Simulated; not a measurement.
**BeS5: what a guessed cell relaxes into**

Aim: relax a trial structure of BeS5 and see where it ends.

Program: an electronic-structure code. Level of theory: DFT PBE, scalar-relativistic, plane waves, PAW. These are calculated values, not measurements.

### Step 1. The structure to begin with

The structure is cubic, space group F-43m (No. 216). The conventional cell has a = 8.184 Å, b = 8.184 Å, c = 8.184 Å, α = 90.00°, β = 90.00°, γ = 90.00°. Around Be (site symmetry -43m) lie 16 S at 3.40 to 3.54 Å. S (site symmetry -43m) has 12 S at 3.39 Å and 4 Be at 3.54 Å as nearest neighbours. S (site symmetry 3m) has 9 S at 2.86 to 3.39 Å and 3 Be at 3.40 Å as nearest neighbours.

As a file:

```cif
data_structure
_symmetry_space_group_name_H-M 'P 1'
_symmetry_Int_Tables_number 1
_cell_length_a 5.7867
_cell_length_b 5.7867
_cell_length_c 5.7867
_cell_angle_alpha 60.000
_cell_angle_beta 60.000
_cell_angle_gamma 60.000
_cell_volume 137.02
loop_
_atom_site_label
_atom_site_type_symbol
_atom_site_fract_x
_atom_site_fract_y
_atom_site_fract_z
_atom_site_occupancy
Be1 Be 0.00000 0.00000 0.00000 1
S1 S 0.25000 0.25000 0.25000 1
S2 S 0.12959 0.62347 0.62347 1
S3 S 0.62347 0.62347 0.62347 1
S4 S 0.62347 0.62347 0.12959 1
S5 S 0.62347 0.12959 0.62347 1
```

Recipe of the guess: species swapped into a database cell of ZrNi5 (F-43m, No. 216), with Be on the Zr sites and S on the Ni sites. Its size is a rough estimate.

### Step 2. The guess as it stands, on a coarse mesh

Contents of input.yaml:

```yaml
crystal:
  lattice:
    - [0.0, 4.09181169, 4.09181169]
    - [4.09181169, 0.0, 4.09181169]
    - [4.09181169, 4.09181169, 0.0]
  atoms:
    - { symbol: Be, position: [0.0, 0.0, 0.0] }
    - { symbol: S, position: [0.25, 0.25, 0.25] }
    - { symbol: S, position: [0.12959015, 0.62346995, 0.62346995] }
    - { symbol: S, position: [0.62346995, 0.62346995, 0.62346995] }
    - { symbol: S, position: [0.62346995, 0.62346995, 0.12959015] }
    - { symbol: S, position: [0.62346995, 0.12959015, 0.62346995] }
basis:
  ecutwfc: 420
kpoints:
  mp_grid: { grid: [4, 4, 4] }
hamiltonian:
  xc: pbe
scf:
  occupations: { method: gaussian, width: 0.1 }
  lower_state_search: "off"
output:
  forces: true
  stress: true
  eigenvalues: true
```

On the command line:

```console
$ dft run input.yaml --threads 1 --pin off --max-ram 2560MiB --backend cpu --events-out ev --progress --plain --runs-dir out
```

Standard output, cut to the lines that bear on the results:

```text
Warning: RAYON_NUM_THREADS=1 ignored (pool sized by the plan → 1); use --threads N
[...]
Pseudopotentials: kind: paw
Pseudopotential: Be, paw, valence charge 2, recommended cutoff 420 eV (normal), Be.paw
Pseudopotential: S, paw, valence charge 6, recommended cutoff 420 eV (normal), S.paw
Functional definition: PBE
[...]
Crystal: 6 atoms, lattice volume = 137.018 Å³
Basis set: ecut = 420 eV, 2733 PW (Γ), exchange–correlation on 80×80×80 points (8 copies of the dense FFT grid, shifted against one another)
Bands: 22, of which v1, the nominal top of the filled ones, is band 16 counted from 1 (15 counted from 0)
Symmetry: 24 space group operations
Space group: F-43m (ITA 216), of the structure as read, at distance tolerance 5.2e-5 Å
k-points: 8 of 64 (time reversal used)
[...]
SCF iter   1: F=—  HF=-4593.287069 eV  |F-HF|=—  |Δ(HF+E_count)|=         —  Δρ=5.76e-3  dr2=1.42e-1  ethr=1.77e-3  ⟨swp⟩=8.2  Hψ=930  notcnv=0
[...]
SCF iter   6: F=-4593.275118 eV  HF=-4593.275118 eV  |F-HF|=3.70e-9  |Δ(HF+E_count)|=   5.82e-7  Δρ=5.07e-6  dr2=4.55e-8  ethr=3.13e-10  ⟨swp⟩=5.9  Hψ=782  notcnv=0
[...]
SCF converged after 6 iterations
Free energy (F): -4593.275118 eV
[...]
E sigma→0 (E₀):  -4593.239166 eV
Entropy (-TS):   -0.071904 eV (-11.984 meV/atom)
Fermi energy:    3.821824 eV
[...]
--- Forces (eV/Å), atoms counted from 1 ---
  atom   1  Be     0.00000000    -0.00000000    -0.00000000
  atom   2  S      0.00000000    -0.00000000    -0.00000000
  atom   3  S     -0.11255532     0.11255532     0.11255532
  atom   4  S     -0.11255532    -0.11255532    -0.11255532
  atom   5  S      0.11255532     0.11255532    -0.11255532
  atom   6  S      0.11255532    -0.11255532     0.11255532
[...]
--- Stress (GPa, compression-positive) ---
      -10.419349       0.000000       0.000000
        0.000000     -10.419349      -0.000000
        0.000000      -0.000000     -10.419349
  P = ⅓ Tr σ = -10.4193 GPa (-104.193 kbar)
--- Band table (eV; the first three rows and the last of 8) ---
  k-point 0: bands = ["-10.4299", "-7.5176", "-7.5176", "-7.5176", "-7.0395", "-2.3609", "-0.4409", "-0.4409", "-0.4409", "0.9746", "0.9746", "2.7519", "2.7990", "2.7990", "2.7990", "4.6481", "4.6481", "4.6481", "5.3455", "5.3455", "5.3455", "7.4158"]
[...]
```

Wall time 2.3 s (1 thread of Intel Xeon Platinum 8259CL at 2.50GHz (Skylake/Cascade Lake), shared host); peak memory 0.37 GiB.

From the probe: pressure -10.4 GPa, largest force 0.19 eV/Å, gap on this mesh none (metal). A guess like this is first relaxed loosely on the coarse mesh.

### Step 3. Coarse relaxation

input.yaml: that of step 2 with these lines changed.

```diff
@@ -25 +25,6 @@
   eigenvalues: true
+relax:
+  adjacent_minimum: "off"
+  f_tol: 0.04
+  max_steps: 70
+  cell: { stress_tol: 0.4 }
```

On the command line:

```console
$ dft run input.yaml --threads 1 --pin off --max-ram 2560MiB --backend cpu --events-out ev --progress --plain --runs-dir out
```

Standard output:

```text
Warning: RAYON_NUM_THREADS=1 ignored (pool sized by the plan → 1); use --threads N
Engine: dft, x86_64-unknown-linux-gnu
[... 4 set-up lines as earlier in the session ...]
  parameter kappa = 0.804
  parameter beta = 0.06672455060314922
  exchange = pbe_x(kappa = kappa, mu = beta*pi^2/3)
  correlation = pbe_c(beta = beta)
Crystal: 6 atoms, lattice volume = 137.018 Å³
Basis set: ecut = 420 eV, 2733 PW (Γ), exchange–correlation on 80×80×80 points (8 copies of the dense FFT grid, shifted against one another)
Bands: 22, of which v1, the nominal top of the filled ones, is band 16 counted from 1 (15 counted from 0)
[... 2 set-up lines as earlier in the session ...]
k-points: 8 of 64 (time reversal used)
Non-local potential: Be, projectors of the file, l = 0: 2, l = 1: 2, l = 2: 1
Non-local potential: S, projectors of the file, l = 0: 2, l = 1: 2, l = 2: 2
PAW form: soft (Blöchl's): semilocal exchange-correlation on the pseudo side does not see the compensation charge
PAW one-centre angular grid: Be, 110 points (default); XC on 64 Gauss nodes
PAW one-centre angular grid: S, 110 points (default); XC on 64 Gauss nodes
Initial density: superposition of atomic densities (neutral atoms: chi_scale 0, normalization atom), corrected by the library's trained network
Initial wavefunctions: pseudopotential atomic-orbital guess
Functional: x = pbe(κ = 0.804, μ = 0.2195149727645171), c = pbe(β = 0.06672455060314922)
SCF iter   1: F=—  HF=-4593.287069 eV  |F-HF|=—  |Δ(HF+E_count)|=         —  Δρ=5.76e-3  dr2=1.42e-1  ethr=1.77e-3  ⟨swp⟩=8.2  Hψ=930  notcnv=0
preconditioner: auto → Kerker (q_TF=auto, 2.141 Å⁻¹)  [metal: Δε(μ)=0.006 eV  Ē_g=6.489 eV  σ=0.100 eV  W_gap=0.03  n_scr=14 (ndim 8)  ℏωp=17.9 eV  f_vac=0.000  D(μ)=13.89/eV (n_scr^D=168)]
SCF iter   2: F=—  HF=-4593.278410 eV  |F-HF|=—  |Δ(HF+E_count)|=   8.66e-3  Δρ=3.13e-3  dr2=4.20e-2  ethr=4.44e-4  ⟨swp⟩=1.0  Hψ=240  notcnv=0
SCF iter   3: F=—  HF=-4593.275240 eV  |F-HF|=—  |Δ(HF+E_count)|=   3.17e-3  Δρ=4.37e-4  dr2=5.78e-4  ethr=1.31e-4  ⟨swp⟩=1.1  Hψ=177  notcnv=0
SCF iter   4: F=—  HF=-4593.275218 eV  |F-HF|=—  |Δ(HF+E_count)|=   2.20e-5  Δρ=1.04e-4  dr2=3.29e-5  ethr=1.81e-6  ⟨swp⟩=2.4  Hψ=254  notcnv=0
SCF iter   5: F=—  HF=-4593.275117 eV  |F-HF|=—  |Δ(HF+E_count)|=   1.01e-4  Δρ=2.74e-5  dr2=1.68e-6  ethr=1.03e-7  ⟨swp⟩=2.5  Hψ=238  notcnv=0
SCF iter   6: F=-4593.275118 eV  HF=-4593.275118 eV  |F-HF|=3.75e-9  |Δ(HF+E_count)|=   5.82e-7  Δρ=5.07e-6  dr2=4.55e-8  ethr=3.13e-10  ⟨swp⟩=5.9  Hψ=782  notcnv=0
SCF 1 converged in 6 iterations: F = -4593.275118 eV  dr2 = 4.55e-8
relax step   1: F+E_penalty+E_count = -4593.27511804 eV  Δ(F+E_penalty+E_count) = +0.000e0 eV  max|allowed force component| = 1.126e-1 eV/Å  Δτ_max = 0.0000 Å  P = -10.419 GPa  Ω = 137.018 Å³  (6 SCF iters, dr2 threshold 1.00e-7 eV, accepted)
Crystal: 6 atoms, lattice volume = 117.921 Å³
Basis set: ecut = 420 eV, 2277 PW (Γ), exchange–correlation on 80×80×80 points (8 copies of the dense FFT grid, shifted against one another)
Initial density: handed on by an earlier stage of this run
Initial wavefunctions: those handed on with the density
iter 1 solved again at ethr=1.67e-3 eV; its pass at ethr=3.10e-3 eV (dr2=5.35e-1 eV) is discarded
SCF iter   1: F=—  HF=-4594.407125 eV  |F-HF|=—  |Δ(HF+E_count)|=         —  Δρ=1.18e-2  dr2=5.32e-1  ethr=1.67e-3  ⟨swp⟩=1.0  Hψ=1019  notcnv=0
preconditioner: auto → Kerker (q_TF=auto, 2.195 Å⁻¹)  [metal: Δε(μ)=0.081 eV  Ē_g=7.102 eV  σ=0.100 eV  W_gap=0.41  n_scr=14 (ndim 8)  ℏωp=19.3 eV  f_vac=0.000  D(μ)=11.91/eV (n_scr^D=168)]
SCF iter   2: F=—  HF=-4594.381434 eV  |F-HF|=—  |Δ(HF+E_count)|=   2.57e-2  Δρ=6.04e-3  dr2=1.45e-1  ethr=1.66e-3  ⟨swp⟩=1.0  Hψ=176  notcnv=0
SCF iter   3: F=—  HF=-4594.371818 eV  |F-HF|=—  |Δ(HF+E_count)|=   9.62e-3  Δρ=4.86e-4  dr2=5.48e-4  ethr=4.53e-4  ⟨swp⟩=1.0  Hψ=176  notcnv=0
SCF iter   4: F=—  HF=-4594.371999 eV  |F-HF|=—  |Δ(HF+E_count)|=   1.81e-4  Δρ=8.25e-5  dr2=9.07e-6  ethr=1.71e-6  ⟨swp⟩=2.8  Hψ=304  notcnv=0
SCF iter   5: F=—  HF=-4594.372000 eV  |F-HF|=—  |Δ(HF+E_count)|=   7.84e-7  Δρ=1.83e-5  dr2=7.78e-7  ethr=2.83e-8  ⟨swp⟩=1.6  Hψ=220  notcnv=0
SCF iter   6: F=-4594.372000 eV  HF=-4594.372000 eV  |F-HF|=2.56e-8  |Δ(HF+E_count)|=   5.64e-8  Δρ=4.88e-6  dr2=5.28e-8  ethr=1.87e-9  ⟨swp⟩=4.5  Hψ=626  notcnv=0
SCF 2 converged in 6 iterations: F = -4594.372000 eV  dr2 = 5.28e-8
relax step   2: F+E_penalty+E_count = -4594.37199964 eV  Δ(F+E_penalty+E_count) = -1.097e0 eV  max|allowed force component| = 1.002e-1 eV/Å  Δτ_max = 0.0050 Å  P = -7.326 GPa  Ω = 117.921 Å³  energy of the carried Pulay correction = +4.859e-4 eV  (6 SCF iters, dr2 threshold 6.00e-7 eV, accepted)
Crystal: 6 atoms, lattice volume = 100.704 Å³
Basis set: ecut = 420 eV, 1989 PW (Γ), exchange–correlation on 80×80×80 points (8 copies of the dense FFT grid, shifted against one another)
iter 1 solved again at ethr=1.24e-3 eV; its pass at ethr=3.10e-3 eV (dr2=3.98e-1 eV) is discarded
SCF iter   1: F=—  HF=-4594.860761 eV  |F-HF|=—  |Δ(HF+E_count)|=         —  Δρ=1.17e-2  dr2=3.95e-1  ethr=1.24e-3  ⟨swp⟩=1.0  Hψ=1037  notcnv=0
preconditioner: auto → Kerker (q_TF=auto, 2.254 Å⁻¹)  [metal: Δε(μ)=0.043 eV  Ē_g=7.870 eV  σ=0.100 eV  W_gap=0.24  n_scr=14 (ndim 8)  ℏωp=20.9 eV  f_vac=0.000  D(μ)=10.53/eV (n_scr^D=136)]
SCF iter   2: F=—  HF=-4594.835882 eV  |F-HF|=—  |Δ(HF+E_count)|=   2.49e-2  Δρ=6.02e-3  dr2=1.10e-1  ethr=1.24e-3  ⟨swp⟩=1.0  Hψ=176  notcnv=0
SCF iter   3: F=—  HF=-4594.826229 eV  |F-HF|=—  |Δ(HF+E_count)|=   9.65e-3  Δρ=6.05e-4  dr2=6.78e-4  ethr=3.43e-4  ⟨swp⟩=1.0  Hψ=176  notcnv=0
SCF iter   4: F=—  HF=-4594.826184 eV  |F-HF|=—  |Δ(HF+E_count)|=   4.52e-5  Δρ=1.02e-4  dr2=1.86e-5  ethr=2.12e-6  ⟨swp⟩=3.0  Hψ=321  notcnv=0
SCF iter   5: F=—  HF=-4594.826216 eV  |F-HF|=—  |Δ(HF+E_count)|=   3.21e-5  Δρ=3.12e-5  dr2=2.26e-6  ethr=5.80e-8  ⟨swp⟩=1.9  Hψ=221  notcnv=0
SCF iter   6: F=-4594.826216 eV  HF=-4594.826216 eV  |F-HF|=3.95e-8  |Δ(HF+E_count)|=   1.32e-7  Δρ=5.86e-6  dr2=6.36e-8  ethr=1.87e-9  ⟨swp⟩=5.0  Hψ=706  notcnv=0
SCF 3 converged in 6 iterations: F = -4594.826216 eV  dr2 = 6.36e-8
relax step   3: F+E_penalty+E_count = -4594.82621608 eV  Δ(F+E_penalty+E_count) = -4.542e-1 eV  max|allowed force component| = 3.399e-2 eV/Å  Δτ_max = 0.0227 Å  P = +0.158 GPa  Ω = 100.704 Å³  energy of the carried Pulay correction = +9.913e-4 eV  (6 SCF iters, dr2 threshold 6.00e-7 eV, accepted)
Basis set: ecut = 420 eV, 1989 PW (Γ), exchange–correlation on 72×72×72 points (8 copies of the dense FFT grid, shifted against one another)
Initial wavefunctions: pseudopotential atomic-orbital guess (no wavefunctions were taken with the density)
iter 1 solved again at ethr=2.04e-6 eV; its pass at ethr=3.10e-3 eV (dr2=6.53e-4 eV) is discarded
SCF iter   1: F=—  HF=-4594.825101 eV  |F-HF|=—  |Δ(HF+E_count)|=         —  Δρ=9.30e-5  dr2=6.95e-7  ethr=2.04e-6  ⟨swp⟩=2.1  Hψ=1302  notcnv=0
eigensolver tolerance schedule: the retry pair's looser diagonalisation over-reported the residual by 938.66 of it (diagonalisation noise at 1.62 of the residual, at the tolerance the schedule requests for it); recorded, not acted on — ethr = c·dr2/N_el stays at c = 1.0e-1
preconditioner: auto → Kerker (q_TF=auto, 2.254 Å⁻¹)  [metal: Δε(μ)=0.003 eV  Ē_g=7.860 eV  σ=0.100 eV  W_gap=0.01  n_scr=14 (ndim 8)  ℏωp=20.9 eV  f_vac=0.000  D(μ)=12.08/eV (n_scr^D=168)]
SCF iter   2: F=—  HF=-4594.825100 eV  |F-HF|=—  |Δ(HF+E_count)|=   1.75e-7  Δρ=4.86e-5  dr2=1.99e-7  ethr=2.17e-9  ⟨swp⟩=2.0  Hψ=307  notcnv=0
SCF iter   3: F=—  HF=-4594.825102 eV  |F-HF|=—  |Δ(HF+E_count)|=   1.57e-6  Δρ=2.40e-6  dr2=4.10e-9  ethr=6.22e-10  ⟨swp⟩=2.0  Hψ=303  notcnv=0
iter 4 did not close the SCF: its close was put off for the readings that it lacked (scf_convergence_deferred on its scf_iter line)
SCF iter   4: F=-4594.825102 eV  HF=-4594.825102 eV  |F-HF|=1.63e-10  |Δ(HF+E_count)|=   1.89e-9  Δρ=6.48e-7  dr2=4.21e-10  ethr=1.28e-11  ⟨swp⟩=1.1  Hψ=188  notcnv=0
iter 5 did not close the SCF: its close was put off for the readings that it lacked (scf_convergence_deferred on its scf_iter line)
SCF iter   5: F=-4594.825102 eV  HF=-4594.825102 eV  |F-HF|=4.55e-12  |Δ(HF+E_count)|=  6.55e-11  Δρ=8.99e-8  dr2=1.23e-11  ethr=1.31e-12  ⟨swp⟩=1.0  Hψ=176  notcnv=0
SCF iter   6: F=-4594.825102 eV  HF=-4594.825102 eV  |F-HF|=9.09e-13  |Δ(HF+E_count)|=    0.00e0  Δρ=1.73e-8  dr2=2.77e-13  ethr=1.00e-12  ⟨swp⟩=1.0  Hψ=384  notcnv=0
SCF 4 converged in 6 iterations: F = -4594.825102 eV  dr2 = 2.77e-13
relax step   4: F+E_penalty+E_count = -4594.82510201 eV  Δ(F+E_penalty+E_count) = +1.114e-3 eV  max|allowed force component| = 3.399e-2 eV/Å  Δτ_max = 0.0000 Å  P = +0.159 GPa  Ω = 100.704 Å³  stress off target by 1.59e-1 GPa  SCF on the basis re-selected at this cell (its energy is not comparable with the rows above)  (6 SCF iters)
basis re-selected at this cell: Δ(F+E_penalty+E_count) = +1.114e-3 eV, ΔP = +0.001 GPa vs the last step (what re-selecting the basis moved, of the pressure what is left beyond the Pulay correction that the steps carried, after the strain that the cell walked since its last selection, with what the two solves' SCF thresholds leave and, on support functions, any second-order correction that the steps lacked; it is no measure of the basis error at this ecutwfc). The dense FFT grid was sized anew with the basis: this SCF ran on 36×36×36 points, the steps before it on 40×40×40, so part of this shift can come from that change (see relax.cell in the input reference). This SCF's stress stands 1.59e-1 GPa from its target on what of the cell is left free (relax.cell.stress_tol is 4.00e-1 GPa) and its largest allowed force component is 3.40e-2 eV/Å (relax.f_tol is 4.00e-2 eV/Å): within both
SCF converged after 6 iterations
Free energy (F): -4594.825102 eV
Harris-Foulkes:  -4594.825102 eV  (|F-HF|=9.09e-13)
Internal energy: -4594.764684 eV  (E = F + TS)
E sigma→0 (E₀):  -4594.794893 eV
Entropy (-TS):   -0.060418 eV (-10.070 meV/atom)
Fermi energy:    7.643736 eV
--- Per-component energies (eV) ---
  E_band       = 39.097967
  E_kinetic    = 535.382149
  E_local      = -484.605051  (includes V_loc(G=0)·N_el)
  E_nonlocal   = 151.648764
  E_hartree    = 154.738605
  E_xc         = -496.863452
  E_vxc        = -447.314671  (∫ρ·V_xc dr)
  E_paw        = -3059.643598  (= ΣΔE_a)
  E_vpaw       = -25.490444  (= ΣTr[D̂ρ^β])
  E_aug_tail   = 0.000008  (compensation charges beyond the density's cutoff)
  E_ewald      = -1395.422109
  E_smearing   = -0.060418  (= −TS)
  E_closure    = 0.000000  (closes the sum)
  Σ components = -4594.825102   (vs F -4594.825102, Δ=0.00e0)
--- Forces (eV/Å), atoms counted from 1 ---
  atom   1  Be     0.00000000     0.00000000    -0.00000000
  atom   2  S      0.00000000    -0.00000000    -0.00000000
  atom   3  S     -0.03398719     0.03398719     0.03398719
  atom   4  S     -0.03398719    -0.03398719    -0.03398719
  atom   5  S      0.03398719     0.03398719    -0.03398719
  atom   6  S      0.03398719    -0.03398719     0.03398719
  max |Σ_I F_I| component: 1.32e-16 eV/Å
--- Stress (GPa, compression-positive) ---
        0.159104       0.000000       0.000000
        0.000000       0.159104      -0.000000
        0.000000      -0.000000       0.159104
  P = ⅓ Tr σ = 0.1591 GPa (1.591 kbar)
--- Band table (eV; the first three rows and the last of 8) ---
  k-point 0: bands = ["-9.2326", "-4.2118", "-4.2118", "-4.2118", "-3.6715", "-1.2610", "1.3194", "1.3194", "1.3194", "3.3711", "3.3711", "5.7105", "5.7105", "5.7105", "6.5563", "9.0987", "9.0987", "9.0987", "9.7119", "9.7119", "9.7119", "12.3045"]
  k-point 1: bands = ["-8.9086", "-5.4471", "-4.2962", "-4.2962", "-3.8116", "-0.1978", "1.6418", "1.6418", "2.2083", "3.2586", "3.2586", "5.2721", "6.5190", "6.5190", "7.3498", "7.6792", "7.6792", "8.6034", "9.1270", "9.8602", "9.8602", "10.9059"]
  k-point 2: bands = ["-8.3867", "-6.5520", "-4.3742", "-4.3742", "-3.9217", "0.4127", "1.7102", "1.7102", "3.9208", "4.4832", "4.4832", "4.9205", "4.9692", "4.9692", "6.3492", "7.8634", "7.8634", "8.1863", "9.1558", "10.2183", "10.2183", "11.0984"]
  k-point 7: bands = ["-7.8236", "-7.0025", "-5.2284", "-4.6539", "-3.5397", "1.6289", "1.7880", "1.9040", "3.8561", "4.1449", "4.5824", "4.7677", "5.0403", "6.3542", "7.4738", "7.7166", "7.7329", "8.0166", "8.3389", "8.4875", "8.6167", "10.5348"]
--- Relaxed structure (3 steps of the walk, 3 accepted, 1 SCFs on fresh bases) ---
  F+E_penalty+E_count = -4594.82510201 eV   max|allowed force component| = 3.399e-2 eV/Å   (the final SCF, on the basis selected at the relaxed cell)
  cell:  # Å, volume = 100.7036 Å³
    - [-4.891557151579766e-33, 3.692651347455154, 3.692651347455154]
    - [3.692651347455154, 7.33733572736965e-33, 3.692651347455154]
    - [3.692651347455154, 3.692651347455154, 1.630519050526589e-33]
  atoms:
    - { symbol: Be, position: [-4.4161456042205885e-20, 8.832291208441428e-21, -1.148197857097337e-19] }
    - { symbol: S, position: [0.25, 0.25, 0.25] }
    - { symbol: S, position: [0.1354385057566473, 0.6215204980811175, 0.6215204980811175] }
    - { symbol: S, position: [0.6215204980811175, 0.6215204980811175, 0.6215204980811175] }
    - { symbol: S, position: [0.6215204980811175, 0.6215204980811175, 0.1354385057566473] }
    - { symbol: S, position: [0.6215204980811175, 0.1354385057566473, 0.6215204980811175] }
```

Run time: 8.5 s. Hardware: 1 thread of Intel Xeon Platinum 8259CL at 2.50GHz (Skylake/Cascade Lake), shared host; peak memory 0.4 GiB.

The steps of the relaxation:

| step | energy from step 1 (eV/cell) | largest force component (eV/Å) | pressure (GPa) | volume (Å³) |
| --- | --- | --- | --- | --- |
| 1 | 0.0000 | 0.1126 | -10.42 | 137.02 |
| 2 | -1.0969 | 0.1002 | -7.33 | 117.92 |
| 3 | -1.5511 | 0.0340 | 0.16 | 100.70 |
| 4 | -1.5500 | 0.0340 | 0.16 | 100.70 |

Step 1 is the start. Step 4 repeats the geometry before it on a plane-wave basis chosen anew for that cell, so its energy need not be comparable with the rows above.

Lengths and angles in the start's conventional setting:

|  | before | after | change |
| --- | --- | --- | --- |
| a (Å) | 8.184 | 7.385 | -9.8 % |
| b (Å) | 8.184 | 7.385 | -9.8 % |
| c (Å) | 8.184 | 7.385 | -9.8 % |
| volume (Å³/atom) | 22.84 | 16.78 | -26.5 % |
| shortest distance (Å) | 2.858 | 2.538 | -11.2 % |
| space group (0.01 Å) | F-43m | F-43m | same |

Forces and stress were held to the start's 24 operations: a distortion of lower symmetry was not tested.

[end of part 1 of 2]
